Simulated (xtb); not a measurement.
# C4H4BrF (SMILES FC1(Br)C=CC1) at GFN2-xTB, part 2 of 2

xtb 6.7.1. Earlier steps stand in the parts before.

## (5) The F atom: a single-point energy at GFN2-xTB

File in.coord:

```
$coord angs
     0.0000000     0.0000000     0.0000000  F
$end
```

Run with:

```
xtb in.coord --json --sp --gfn 2 -u 1 -P 1 > in.out
```

The log of the run:

```text
* xtb version 6.7.1
   ID    Z sym.   atoms
    1    9 F      1

           -------------------------------------------------
          |                Calculation Setup                |
           -------------------------------------------------

          program call               : xtb in.coord --json --sp --gfn 2 -u 1 -P 1
          coordinate file            : in.coord
          omp threads                :                     1

           -------------------------------------------------
          |                 G F N 2 - x T B                 |
           -------------------------------------------------

      * Hamiltonian:
        H0-scaling (s, p, d)           1.850000    2.230000    2.230000
        zeta-weighting                 0.500000
      * Dispersion:
        s8                             2.700000
        a1                             0.520000
        a2                             5.000000
        s9                             5.000000
      * Repulsion:
        kExp                           1.500000    1.000000
        rExp                           1.000000
      * Coulomb:
        alpha                          2.000000
        third order                    shell-resolved
        anisotropic                    true
        a3                             3.000000
        a5                             4.000000
        cn-shift                       1.200000
        cn-exp                         4.000000
        max-rad                        5.000000

          ...................................................
          :                      SETUP                      :
          :.................................................:
          :  # basis functions                   4          :
          :  # atomic orbitals                   4          :
          :  # shells                            2          :
          :  # electrons                         7          :
          :  max. iterations                   250          :
          :  Hamiltonian                  GFN2-xTB          :
          :  restarted?                      false          :
          :  GBSA solvation                  false          :
          :  PC potential                    false          :
          :  electronic temp.          300.0000000     K    :
          :  accuracy                    1.0000000          :
          :  -> integral cutoff          0.2500000E+02      :
          :  -> integral neglect         0.1000000E-07      :
          :  -> SCF convergence          0.1000000E-05 Eh   :
          :  -> wf. convergence          0.1000000E-03 e    :
          :  Broyden damping             0.4000000          :
          :  net charge                          0          :
          :  unpaired electrons                  1          :
          ...................................................

 iter      E             dE          RMSdq      gap      omega  full diag
   1     -4.6193400 -0.461934E+01  0.711E-14    0.00       0.0  T
   2     -4.6193400  0.000000E+00  0.568E-14    0.00       0.0  T
   3     -4.6193400  0.000000E+00  0.438E-14    0.00       0.0  T

   *** convergence criteria satisfied after 3 iterations ***

         #    Occupation            Energy/Eh            Energy/eV
      -------------------------------------------------------------
         1        2.0000           -0.8620722             -23.4582
         2        1.6667           -0.5786763             -15.7466
         3        1.6667           -0.5786763             -15.7466
         4        1.6667           -0.5786763             -15.7466 (HOMO)
      -------------------------------------------------------------
                  HL-Gap********************* Eh****************** eV
             Fermi-level           -0.2890089 Eh           -7.8643 eV

 SCC (total)                   0 d,  0 h,  0 min,  0.001 sec
 SCC setup                      ...        0 min,  0.000 sec (  9.300%)
 Dispersion                     ...        0 min,  0.000 sec (  2.500%)
 classical contributions        ...        0 min,  0.000 sec (  0.617%)
 integral evaluation            ...        0 min,  0.000 sec (  6.584%)
 iterations                     ...        0 min,  0.000 sec ( 68.122%)
 molecular gradient             ...        0 min,  0.000 sec (  6.445%)
 printout                       ...        0 min,  0.000 sec (  5.532%)

         :::::::::::::::::::::::::::::::::::::::::::::::::::::
         ::                     SUMMARY                     ::
         :::::::::::::::::::::::::::::::::::::::::::::::::::::
         :: total energy              -4.619339964238 Eh    ::
         :: gradient norm              0.000000000000 Eh/a0 ::
         :: HOMO-LUMO gap              0.000000000000 eV    ::
         ::.................................................::
         :: SCC energy                -4.619339964238 Eh    ::
         :: -> isotropic ES            0.000000000000 Eh    ::
         :: -> anisotropic ES          0.000000000000 Eh    ::
         :: -> anisotropic XC          0.000000000000 Eh    ::
         :: -> dispersion              0.000000000000 Eh    ::
         :: repulsion energy           0.000000000000 Eh    ::
         :: add. restraining           0.000000000000 Eh    ::
         :: total charge               0.000000000000 e     ::
         :::::::::::::::::::::::::::::::::::::::::::::::::::::

           -------------------------------------------------
          |                Property Printout                |
           -------------------------------------------------

    * Orbital Energies and Occupations

         #    Occupation            Energy/Eh            Energy/eV
      -------------------------------------------------------------
         1        2.0000           -0.8620722             -23.4582
         2        1.6667           -0.5786763             -15.7466
         3        1.6667           -0.5786763             -15.7466
         4        1.6667           -0.5786763             -15.7466 (HOMO)
      -------------------------------------------------------------
                  HL-Gap********************* Eh****************** eV
             Fermi-level           -0.2890089 Eh           -7.8643 eV

     #   Z          covCN         q      C6AA      α(0)
     1   9 F        0.000     0.000     9.733     3.634

 Mol. C6AA /au·bohr⁶  :          9.732616
 Mol. C8AA /au·bohr⁸  :        166.537232
 Mol. α(0) /au        :          3.633595

Wiberg/Mayer (AO) data.
largest (>0.10) Wiberg bond orders for each atom

 ---------------------------------------------------------------------------
     #   Z sym  total        # sym  WBO       # sym  WBO       # sym  WBO
 ---------------------------------------------------------------------------
     1   9 F    0.000
 ---------------------------------------------------------------------------

molecular dipole:
                 x           y           z       tot (Debye)
 q only:        0.000       0.000       0.000
   full:        0.000       0.000       0.000       0.000
molecular quadrupole (traceless):
                xx          xy          yy          xz          yz          zz
 q only:        0.000       0.000       0.000       0.000       0.000       0.000
  q+dip:        0.000       0.000       0.000       0.000       0.000       0.000
   full:        0.000       0.000       0.000       0.000       0.000       0.000

           -------------------------------------------------
          | TOTAL ENERGY               -4.619339964238 Eh   |
          | GRADIENT NORM               0.000000000000 Eh/α |
          | HOMO-LUMO GAP     ************************ eV   |
           -------------------------------------------------

------------------------------------------------------------------------
------------------------------------------------------------------------
 total:
 * wall-time:     0 d,  0 h,  0 min,  0.008 sec
 *  cpu-time:     0 d,  0 h,  0 min,  0.008 sec
 * ratio c/w:     1.000 speedup
 SCF:
 * wall-time:     0 d,  0 h,  0 min,  0.001 sec
 *  cpu-time:     0 d,  0 h,  0 min,  0.001 sec
 * ratio c/w:     0.998 speedup
```

Standard error:

```text
normal termination of xtb
```

Wall time 0.035 s (1 thread of Intel Xeon Platinum 8488C (Sapphire Rapids), shared host).

## (6) The H atom: a single-point energy at GFN2-xTB

File .CHRG:

```
0
```

File .UHF:

```
1
```

File struc.xyz:

```xyz
1

H      0.00000000     0.00000000     0.00000000
```

Run the same way, it converges to -0.39348 Eh (log not shown).

## (7) Outcome

This closing draws on all 2 parts.

Level: GFN2-xTB.

```
                                quantity          value
                  molecule: total energy   -19.35807 Eh
                 molecule: dipole moment         3.97 D
                   molecule: HOMO energy      -11.40 eV
                   molecule: LUMO energy       -7.35 eV
                 molecule: HOMO–LUMO gap        4.05 eV
             molecule: dispersion energy  -17.61 kJ/mol
      molecule: largest force on an atom     0.009 eV/Å
molecule: mean polarisability (D4 model)     64.9 bohr³
                   Br atom: total energy    -4.04834 Eh
                  Br atom: dipole moment         0.00 D
    Br atom: HOMO energy (partly filled)      -12.59 eV
                    Br atom: LUMO energy        0.05 eV
 Br atom: mean polarisability (D4 model)     20.8 bohr³
                    C atom: total energy    -1.79330 Eh
                   C atom: dipole moment         0.00 D
     C atom: HOMO energy (partly filled)      -12.88 eV
                     C atom: LUMO energy      -12.88 eV
  C atom: mean polarisability (D4 model)     12.3 bohr³
                    F atom: total energy    -4.61934 Eh
                   F atom: dipole moment         0.00 D
     F atom: HOMO energy (partly filled)      -15.75 eV
  F atom: mean polarisability (D4 model)      3.6 bohr³
                    H atom: total energy    -0.39348 Eh
                   H atom: dipole moment         0.00 D
     H atom: HOMO energy (partly filled)      -10.71 eV
  H atom: mean polarisability (D4 model)      5.0 bohr³
           electronic atomisation energy      52.879 eV
```

What this shows: The method runs without spin polarisation, so open shells lack the exchange term that lowers high spin: such energies come out too high. Taking the molecule apart into free atoms costs 52.88 eV (1219 kcal/mol), before zero-point energy and without spin-orbit coupling. Tight-binding and semi-empirical models aren't fitted to free atoms, so this value can be far from the true one. Mulliken charges (molecule) run from -0.22 on F1 to +0.25 on C2.
